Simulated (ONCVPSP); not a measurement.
# How the fcfact shapes an ONCV potential for Md, part 2 of 3

Aim: generate and test one potential in full, then change the fcfact and see what happens to hardness, ghosts and transferability.

ONCVPSP 4.0.1; first potential PBE, scalar-relativistic. Earlier steps stand in the parts before.

**6. Changed: fcfact = 0.52**

The input, Md.dat:

```
# ATOM AND REFERENCE CONFIGURATION
# atsym  z   nc   nv     iexc    psfile
  Md 101.00   13    4        4      upf
#
#   n    l    f
    1    0    2.00
    2    0    2.00
    2    1    6.00
    3    0    2.00
    3    1    6.00
    3    2   10.00
    4    0    2.00
    4    1    6.00
    4    2   10.00
    4    3   14.00
    5    0    2.00
    5    1    6.00
    5    2   10.00
    5    3   13.00
    6    0    2.00
    6    1    6.00
    7    0    2.00
#
# PSEUDOPOTENTIAL AND OPTIMIZATION
# lmax
    3
#
#   l,   rc,      ep,       ncon, nbas, qcut
    0    2.10    0.00    4    8    5.10
    1    1.75    0.00    5    9    4.80
    2    2.10    0.03    4    8    4.60
    3    0.85    0.00    4    8   11.50
#
# LOCAL POTENTIAL
# lloc, lpopt,  rc(5),   dvloc0
    4    5    0.70    1.00
#
# VANDERBILT-KLEINMAN-BYLANDER PROJECTORs
# l, nproj, debl
    0    2    1.10
    1    2    4.00
    2    2    3.70
    3    2    3.80
#
# MODEL CORE CHARGE
# icmod, fcfact, rcfact
    2    0.52    0.90
#
# LOG DERIVATIVE ANALYSIS
# epsh1, epsh2, depsh
   -4.00    5.00    0.02
#
# OUTPUT GRID
# rlmax, drl
    6.00    0.01
#
# TEST CONFIGURATIONS
# ncnf
    4
# nvcnf
#   n    l    f
    4
    5    3   13.00
    6    0    2.00
    6    1    6.00
    7    0    1.00
#
    4
    5    3   13.00
    6    0    2.00
    6    1    6.00
    7    0    0.00
#
    4
    5    3   12.00
    6    0    2.00
    6    1    6.00
    7    0    0.00
#
    4
    5    3   13.00
    6    0    2.00
    6    1    5.00
    7    0    2.00
#
```

Command:

```console
$ oncvpsp.x < Md.dat > Md.out
```

Output in Md.out (without the consistency checks and plot data):

```text
ONCVPSP  (Optimized Norm-Conservinng Vanderbilt PSeudopotential)
scalar-relativistic version 4.0.1

[... all-electron levels as in step 2 ...]

Begin loop to  construct optimized pseudo wave functions
and semi-local pseudopoentials for all angular momenta

Calculating optimized projector #   1

 for l=   0

    Fraction of norm inside rc  0.972561
    Optimizing pswf for qcut=   5.10 a_B^-1,  ecut=  13.00 Ha
    Residual kinetic energy error=  4.29D-05 Ha

    Energy error per electron        Cutoff
         Ha          eV             Ha
         0.01000     0.27211        4.52
         0.00100     0.02721        9.71
         0.00010     0.00272       12.03
         0.00001     0.00027       34.61

Calculating optimized projector #   2

 for l=   0

    Fraction of norm inside rc  0.070348
    Optimizing pswf for qcut=   5.10 a_B^-1,  ecut=  13.00 Ha
    Residual kinetic energy error=  5.37D-05 Ha

    Energy error per electron        Cutoff
         Ha          eV             Ha
         0.01000     0.27211        3.01
         0.00100     0.02721        9.19
         0.00010     0.00272       12.20
         0.00001     0.00027       29.56

   Wellstate for l =  1  n =  8
     eigenvalue =   3.0718
     asymptotic potential =   3.5718
     half-point radius =  3.0586

Calculating optimized projector #   1

 for l=   1

    Fraction of norm inside rc  0.667468
    Optimizing pswf for qcut=   4.80 a_B^-1,  ecut=  11.53 Ha
    Residual kinetic energy error=  9.14D-03 Ha

    Energy error per electron        Cutoff
         Ha          eV             Ha
         0.01000     0.27211       11.22
         0.00100     0.02721       66.60
         0.00010     0.00272       83.81
         0.00001     0.00027       92.96

Calculating optimized projector #   2

 for l=   1

    Fraction of norm inside rc  0.096524
    Optimizing pswf for qcut=   4.80 a_B^-1,  ecut=  11.53 Ha
    Residual kinetic energy error=  1.99D-02 Ha

    Energy error per electron        Cutoff
         Ha          eV             Ha
         0.01000     0.27211       13.19
         0.00100     0.02721       33.97
         0.00010     0.00272       83.28
         0.00001     0.00027       97.95

WARNING wellstate: moderately localized bound state found for n= 6 l=  2
WARNING scattering state with energy  0.05000000
WARNING will be used for the first projector

   Wellstate for l =  2  n =  6
     eigenvalue =   0.0500
     asymptotic potential =   0.5500
     half-point radius =  4.9801

   Wellstate for l =  2  n =  8
     eigenvalue =   3.7500
     asymptotic potential =   4.2500
     half-point radius =  3.3082

Calculating optimized projector #   1

 for l=   2

    Fraction of norm inside rc  0.324875
    Optimizing pswf for qcut=   4.60 a_B^-1,  ecut=  10.60 Ha
    Residual kinetic energy error=  3.15D-05 Ha

    Energy error per electron        Cutoff
         Ha          eV             Ha
         0.01000     0.27211        4.76
         0.00100     0.02721        6.60
         0.00010     0.00272        8.25
         0.00001     0.00027       31.93

Calculating optimized projector #   2

 for l=   2

    Fraction of norm inside rc  0.163513
    Optimizing pswf for qcut=   4.60 a_B^-1,  ecut=  10.60 Ha
    Residual kinetic energy error=  3.02D-03 Ha

    Energy error per electron        Cutoff
         Ha          eV             Ha
         0.01000     0.27211        8.12
         0.00100     0.02721       12.55
         0.00010     0.00272       52.76
         0.00001     0.00027       67.02

   Wellstate for l =  3  n =  7
     eigenvalue =   3.6021
     asymptotic potential =   4.1021
     half-point radius =  2.8516

Calculating optimized projector #   1

 for l=   3

    Fraction of norm inside rc  0.368855
    Optimizing pswf for qcut=  11.48 a_B^-1,  ecut=  65.87 Ha
    Residual kinetic energy error=  3.25D-02 Ha

    Energy error per electron        Cutoff
         Ha          eV             Ha
         0.01000     0.27211      106.44
         0.00100     0.02721      337.62
         0.00010     0.00272      388.90
         0.00001     0.00027      518.57

Calculating optimized projector #   2

 for l=   3

    Fraction of norm inside rc  0.047657
    Optimizing pswf for qcut=  11.48 a_B^-1,  ecut=  65.87 Ha
    Residual kinetic energy error=  1.06D-02 Ha

    Energy error per electron        Cutoff
         Ha          eV             Ha
         0.01000     0.27211       66.78
         0.00100     0.02721       85.78
         0.00010     0.00272      201.31
         0.00001     0.00027      447.63

Construct Vanderbilt / Kleinmman-Bylander projectors

B matrix Hermiticity error, ll=   0
   1   2    2.4929E-04

  Orthonormal projector coefficients  3.3347E+01  1.5708E+00

B matrix Hermiticity error, ll=   1
   1   2   -6.1099E-04

  Orthonormal projector coefficients  2.4956E+01  2.7392E+00

B matrix Hermiticity error, ll=   2
   1   2   -2.9802E-04

  Orthonormal projector coefficients  1.2773E+01  8.8988E-01

B matrix Hermiticity error, ll=   3
   1   2   -8.7980E-04

  Orthonormal projector coefficients  7.4119E+01  9.7887E+00

Model core correction analysis
  based on d2Exc/dn_idn_j

d2excae - all-electron derivatives

   -1.532414D-02   -1.425512D-02   -1.020069D-02   -1.636404D-03
   -1.425500D-02   -2.140122D-02   -1.647830D-02   -1.113459D-03
   -1.020054D-02   -1.647824D-02   -1.946592D-02   -3.389152D-03
   -1.636071D-03   -1.113225D-03   -3.388057D-03   -2.633624D-02

d2excps - pseudofunction derivatives with no core correction

   -2.579173D-02   -2.203708D-02   -1.291302D-02   -2.108178D-03
   -2.203699D-02   -2.373699D-02   -1.581450D-02   -1.434545D-03
   -1.291291D-02   -1.581426D-02   -1.993024D-02   -3.391001D-03
   -2.107856D-03   -1.433902D-03   -3.389904D-03   -2.636468D-02

rms 2nd derivative error    3.973406E-03

amplitude prefactor, scale prefactor
    9.9269    1.2008

d2excps - pseudofunction derivatives with core correction

   -1.656920D-02   -1.536079D-02   -1.136356D-02   -1.649838D-03
   -1.536075D-02   -1.661936D-02   -1.458402D-02   -9.306290D-04
   -1.136341D-02   -1.458388D-02   -1.960657D-02   -3.312075D-03
   -1.649504D-03   -9.303899D-04   -3.310979D-03   -2.632672D-02

rms 2nd derivative error    1.517439E-03

Pseudoatom total energy -184.429107

Diagnostic tests using Vanderbilt-Kleinman-Bylander pseudopotentials
  1 or more projectors used as specified by nproj input data

   l    rcore       rmatch      e in        delta e   norm test  slope test

   0   2.1109252   2.1750175  -2.2789200   0.0000009   1.0001692   1.0001554
   0   2.1109252   2.1750175  -0.1501747   0.0000008   1.0000588   1.0000601

   1   1.7536198   1.8068635  -0.9281809  -0.0000068   1.0001105   1.0001264
   1   1.7536198   1.8068635   3.0718191   0.0000845   1.0004977   1.0004977

   2   2.1109252   2.1750175   0.0500000   0.0000034   1.0000885   1.0000885
   2   2.1109252   2.1750175   3.7500000   0.0000874   1.0003059   1.0003059

   3   0.8503149   0.8761323  -0.1979346   0.0004489   1.0004015   1.0005215
   3   0.8503149   0.8761323   3.6020654   0.0004677   1.0009510   1.0009510

 Testing for bound ghosts
   n   l    E NL Schr. Eq   E Basis Diag.   E Cutoff

       0                      -30.748109     59.52  WARNING - GHOST(-)
   1   0       -2.278919       -2.278866     59.52
   2   0       -0.150174       -0.122070     59.52

       1                      -16.719614    128.47  WARNING - GHOST(-)
   2   1       -0.928188       -0.927969    128.47

       2                       -5.849822     77.00  WARNING - GHOST(-)
   3   2       -0.013579        0.019133     77.00

   4   3       -0.197486       -0.149607    535.91

 Testing for highly-localized positive-energy ghosts
       l    <radius>/rc     E Basis Diag.   E Cutoff

       0        0.247921        0.050988     59.52  WARNING - GHOST(+)

       1        0.943500        9.212529    128.47  WARNING - GHOST(+)

Test configuration 0

   n   l     f        eae           eps        diff
   1   0  2.0000-5390.85750574
   2   0  2.0000-1045.89618287
   2   1  6.0000 -834.00363976
   3   0  2.0000 -271.57640343
   3   1  6.0000 -214.07400269
   3   2 10.0000 -171.82111913
   4   0  2.0000  -72.72851340
   4   1  6.0000  -54.05561797
   4   2 10.0000  -37.95274994
   4   3 14.0000  -21.77234377
   5   0  2.0000  -16.73182361
   5   1  6.0000  -10.73702552
   5   2 10.0000   -5.19999247
   5   3 13.0000   -0.19793463   -0.19748578    4.49D-04
   6   0  2.0000   -2.27891998   -2.27891910    8.74D-07
   6   1  6.0000   -0.92818090   -0.92818768   -6.79D-06
   7   0  2.0000   -0.15017472   -0.15017387    8.41D-07

    Total energies and differences
      AE_ref= -3.56540022D+04  AE_tst= -3.56540022D+04  dif=  0.00D+00
      PS_ref= -1.84429107D+02  PS_tst= -1.84429107D+02  dif=  4.83D-13
      PSP excitation error= -4.83D-13

Test configuration 1

   n   l     f        eae           eps        diff
   1   0  2.0000-5391.11243123
   2   0  2.0000-1046.15022150
   2   1  6.0000 -834.25767969
   3   0  2.0000 -271.82968120
   3   1  6.0000 -214.32727234
   3   2 10.0000 -172.07440531
   4   0  2.0000  -72.98190133
   4   1  6.0000  -54.30902385
   4   2 10.0000  -38.20614767
   4   3 14.0000  -22.02566137
   5   0  2.0000  -16.98532180
   5   1  6.0000  -10.99072172
   5   2 10.0000   -5.45402056
   5   3 13.0000   -0.45249402   -0.45206798    4.26D-04
   6   0  2.0000   -2.53505276   -2.53466254    3.90D-04
   6   1  6.0000   -1.18354198   -1.18333860    2.03D-04
   7   0  1.0000   -0.35572857   -0.35569028    3.83D-05

    Total energies and differences
      AE_ref= -3.56540022D+04  AE_tst= -3.56537520D+04  dif=  2.50D-01
      PS_ref= -1.84429107D+02  PS_tst= -1.84178696D+02  dif=  2.50D-01
      PSP excitation error= -1.74D-04

Test configuration 2

   n   l     f        eae           eps        diff
   1   0  2.0000-5391.40813949
   2   0  2.0000-1046.44444750
   2   1  6.0000 -834.55190271
   3   0  2.0000 -272.12266908
   3   1  6.0000 -214.62024555
   3   2 10.0000 -172.36740523
   4   0  2.0000  -73.27505294
   4   1  6.0000  -54.60219918
   4   2 10.0000  -38.49930719
   4   3 14.0000  -22.31869314
   5   0  2.0000  -17.27859717
   5   1  6.0000  -11.28428234
   5   2 10.0000   -5.74804203
   5   3 13.0000   -0.74677306   -0.74691978   -1.47D-04
   6   0  2.0000   -2.83158372   -2.83111721    4.67D-04
   6   1  6.0000   -1.47740290   -1.47695605    4.47D-04

    Total energies and differences
      AE_ref= -3.56540022D+04  AE_tst= -3.56532821D+04  dif=  7.20D-01
      PS_ref= -1.84429107D+02  PS_tst= -1.83708550D+02  dif=  7.21D-01
      PSP excitation error= -4.99D-04

Test configuration 3

psatom: WARNING lschvkbb convergence error n,l,iter=   2   0  35
ea(ii),et,emin,emax -5.936034E-01 -6.103936E-01 -6.103936E-01 -6.103936E-01
run_config: WARNING for fully non-local PS atom, stg. 1
 WARNING no output for configuration 4

Test configuration 4

   n   l     f        eae           eps        diff
   1   0  2.0000-5391.28759614
   2   0  2.0000-1046.31740375
   2   1  6.0000 -834.42521119
   3   0  2.0000 -271.98948647
   3   1  6.0000 -214.48705499
   3   2 10.0000 -172.23426950
   4   0  2.0000  -73.14225109
   4   1  6.0000  -54.46958979
   4   2 10.0000  -38.36666077
   4   3 14.0000  -22.18545746
   5   0  2.0000  -17.14642930
   5   1  6.0000  -11.15356614
   5   2 10.0000   -5.61920455
   5   3 13.0000   -0.61209715   -0.60942511    2.67D-03
   6   0  2.0000   -2.69627942   -2.69255147    3.73D-03
   6   1  5.0000   -1.32319140   -1.32395116   -7.60D-04
   7   0  2.0000   -0.41024673   -0.40979107    4.56D-04

    Total energies and differences
      AE_ref= -3.56540022D+04  AE_tst= -3.56528835D+04  dif=  1.12D+00
      PS_ref= -1.84429107D+02  PS_tst= -1.83307580D+02  dif=  1.12D+00
      PSP excitation error= -2.82D-03
```

Wall time 7.8 s (1 thread, shared host).

The projector energies used in the d channel were 0.050, 3.750 Ha; the program set a typed value aside.

1 test gave no usable energy difference (5f12 6s2 6p6 7s0).

Energies count from the reference configuration 5f13 6s2 6p6 7s2; the error is all-electron less pseudo.

```csv
valence configuration,charge,ΔE all-electron (eV),error AE − PS (meV)
5f13 6s2 6p6 7s1,+1,6.809,-4.7
5f13 6s2 6p6 7s0,+2,19.594,-14
5f13 6s2 6p5 7s2,+1,30.442,-77
```

Against the first potential, the loose cutoff stays at 338 Ha, the largest error in the tests that it solved is -77 meV (5f13 6s2 6p5 7s2) and a bound ghost remains (s, p, d). The cutoff and ghost tests hold the potential at its reference, so a core or compensation setting can't move them.

(Part 2 of 3 ends here.)
